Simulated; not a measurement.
BIr:

```
CELL_PARAMETERS angstrom
2.73593 0.00000 0.00000
0.00000 2.73593 0.00000
0.00000 0.00000 2.73593
ATOMIC_POSITIONS crystal
B 0.50000 0.50000 0.50000
Ir 0.00000 0.00000 0.00000
```

The cell was built by a generator and needn't be a form met in nature.

Below is the output of the program for this cell. Logs are shortened: lines on timing, memory, paths and dates and some standing lists are left out, and cuts for length are marked.

```text
Warning: RAYON_NUM_THREADS=2 ignored (pool sized by the plan → 2); use --threads N
Engine: dft, x86_64-unknown-linux-gnu
Pseudopotentials: kind: paw
Pseudopotential: B, paw, valence charge 3, recommended cutoff 420 eV (normal), B.paw
Pseudopotential: Ir, paw, valence charge 17, recommended cutoff 420 eV (normal), Ir.paw
Functional definition: PBE
  parameter kappa = 0.804
  parameter beta = 0.06672455060314922
  exchange = pbe_x(kappa = kappa, mu = beta*pi^2/3)
  correlation = pbe_c(beta = beta)
Crystal: 2 atoms, lattice volume = 20.479 Å³
Basis set: ecut = 420 eV, 389 PW (Γ), exchange–correlation on 40×40×40 points (8 copies of the dense FFT grid, shifted against one another)
Bands: 14, of which v1, the nominal top of the filled ones, is band 10 counted from 1 (9 counted from 0)
Symmetry: 48 space group operations
Space group: Pm-3m (ITA 221), of the structure as read, at distance tolerance 2.7e-5 Å
k-points: 56 of 1000
Non-local potential: B, projectors of the file, l = 0: 2, l = 1: 2, l = 2: 1
Non-local potential: Ir, projectors of the file, l = 0: 3, l = 1: 2, l = 2: 2, l = 3: 1
PAW form: soft (Blöchl's): semilocal exchange-correlation on the pseudo side does not see the compensation charge
PAW one-centre angular grid: B, 110 points (default); XC on 64 Gauss nodes
PAW one-centre angular grid: Ir, 590 points (default); XC on 64 Gauss nodes
Initial density: superposition of atomic densities (neutral atoms: chi_scale 0, normalization atom), corrected by the library's trained network
Initial wavefunctions: pseudopotential atomic-orbital guess
Functional: x = pbe(κ = 0.804, μ = 0.2195149727645171), c = pbe(β = 0.06672455060314922)
SCF iter   1: F=—  HF=-12090.917902 eV  |F-HF|=—  |Δ(HF+E_count)|=         —  Δρ=4.30e-3  dr2=2.06e-3  ethr=1.77e-3  ⟨swp⟩=4.7  Hψ=3664  notcnv=0
preconditioner: auto → none  [metal: Δε(μ)=0.084 eV  Ē_g=10.192 eV  σ=0.050 eV  W_gap=0.40  n_scr=6 (ndim 8)  ℏωp=28.4 eV  f_vac=0.000  D(μ)=0.43/eV (n_scr^D=0)  sad-step TF]
SCF iter   2: F=—  HF=-12090.918751 eV  |F-HF|=—  |Δ(HF+E_count)|=   8.48e-4  Δρ=2.62e-3  dr2=9.57e-4  ethr=1.03e-5  ⟨swp⟩=2.3  Hψ=1482  notcnv=0
SCF iter   3: F=—  HF=-12090.918874 eV  |F-HF|=—  |Δ(HF+E_count)|=   1.24e-4  Δρ=2.57e-4  dr2=4.22e-6  ethr=4.78e-6  ⟨swp⟩=2.6  Hψ=1107  notcnv=0
SCF iter   4: F=—  HF=-12090.918871 eV  |F-HF|=—  |Δ(HF+E_count)|=   3.62e-6  Δρ=2.37e-5  dr2=7.74e-8  ethr=2.11e-8  ⟨swp⟩=2.1  Hψ=1180  notcnv=0
iter 5 did not close the SCF: its close was put off for the readings that it lacked (scf_convergence_deferred on its scf_iter line)
SCF iter   5: F=-12090.918871 eV  HF=-12090.918871 eV  |F-HF|=5.64e-10  |Δ(HF+E_count)|=   5.69e-9  Δρ=5.91e-6  dr2=1.90e-9  ethr=3.87e-10  ⟨swp⟩=1.8  Hψ=932  notcnv=0
SCF iter   6: F=-12090.918871 eV  HF=-12090.918871 eV  |F-HF|=1.82e-12  |Δ(HF+E_count)|=  3.49e-10  Δρ=2.20e-7  dr2=3.95e-12  ethr=9.49e-12  ⟨swp⟩=4.2  Hψ=3689  notcnv=0
SCF 1 converged in 6 iterations: F = -12090.918871 eV  dr2 = 3.95e-12
  greatest PAW one-centre occupation: 1.000 electrons in one spin orbital (limit 2), on the Ir atom at site 1 (counted from 0), in its partial waves of l = 0
SCF converged after 6 iterations
Free energy (F): -12090.918871 eV
Harris-Foulkes:  -12090.918871 eV  (|F-HF|=1.82e-12)
Internal energy: -12090.915452 eV  (E = F + TS)
E sigma→0 (E₀):  -12090.917161 eV
Entropy (-TS):   -0.003419 eV (-1.710 meV/atom)
Fermi energy:    22.331012 eV
--- Per-component energies (eV) ---
  E_band       = -107.001807
  E_kinetic    = 670.527485
  E_local      = -1316.948045  (includes V_loc(G=0)·N_el)
  E_nonlocal   = 83.503859
  E_hartree    = 514.574630
  E_xc         = -300.370593
  E_vxc        = -338.717000  (∫ρ·V_xc dr)
  E_paw        = -9301.905431  (= ΣΔE_a)
  E_vpaw       = -234.517452  (= ΣTr[D̂ρ^β])
  E_aug_tail   = 0.000047  (compensation charges beyond the density's cutoff)
  E_ewald      = -2440.297402
  E_smearing   = -0.003419  (= −TS)
  E_closure    = 0.000000  (closes the sum)
  Σ components = -12090.918871   (vs F -12090.918871, Δ=0.00e0)
--- Forces (eV/Å), atoms counted from 1 ---
  atom   1  B      0.00000000    -0.00000000     0.00000000
  atom   2  Ir     0.00000000     0.00000000     0.00000000
  max |Σ_I F_I| component: 7.89e-31 eV/Å
--- Stress (GPa, compression-positive) ---
        0.120884      -0.000000       0.000000
        0.000000       0.120884       0.000000
        0.000000       0.000000       0.120884
  P = ⅓ Tr σ = 0.1209 GPa (1.209 kbar)
--- Band table (eV; the first three rows and the last of 56) ---
  k-point 0: bands = ["-70.9381", "-27.6737", "-27.6737", "-27.6737", "8.0712", "15.4846", "15.4846", "21.1708", "21.1708", "21.1708", "23.8623", "23.8623", "23.8623", "32.4634"]
  k-point 1: bands = ["-70.9362", "-27.7137", "-27.6703", "-27.6703", "8.3044", "15.5534", "15.5881", "20.5152", "20.5152", "21.1991", "23.3805", "24.6345", "24.6345", "32.7706"]
  k-point 2: bands = ["-70.9311", "-27.8173", "-27.6612", "-27.6612", "8.9712", "15.7035", "15.7402", "19.4399", "19.4399", "21.2744", "22.5516", "26.0682", "26.0682", "33.2491"]
  k-point 55: bands = ["-70.8777", "-27.9857", "-27.9857", "-27.9857", "13.6602", "13.6602", "13.6602", "19.2756", "23.2227", "23.2227", "27.5698", "27.5698", "27.5698", "29.1178"]
```

Q: What input gives this log?

A: Single point with PBE, no spin polarisation. The files as run (others can give the same):

input.yaml
```yaml
crystal:
  lattice:
    - [2.73593, 0.0, 0.0]
    - [0.0, 2.73593, 0.0]
    - [0.0, 0.0, 2.73593]
  atoms:
    - { symbol: B, position: [0.5, 0.5, 0.5] }
    - { symbol: Ir, position: [0.0, 0.0, 0.0] }
hamiltonian:
  xc: pbe
  pseudopotentials: { kind: paw }
kpoints:
  mp_grid: { grid: [10, 10, 10] }
scf:
  occupations: { method: fermi_dirac, width: 0.05 }
output:
  forces: true
  stress: true
  eigenvalues: true
  write_density: true
  write_potential: true
  elf: true
  volumetric_format: npy
```

Potentials or basis: built-in PAW.
The run is started by
```sh
$ dft run input.yaml --threads 2 --pin off --max-ram 5632MiB --backend cpu --events-out ev --progress --plain --runs-dir out
```
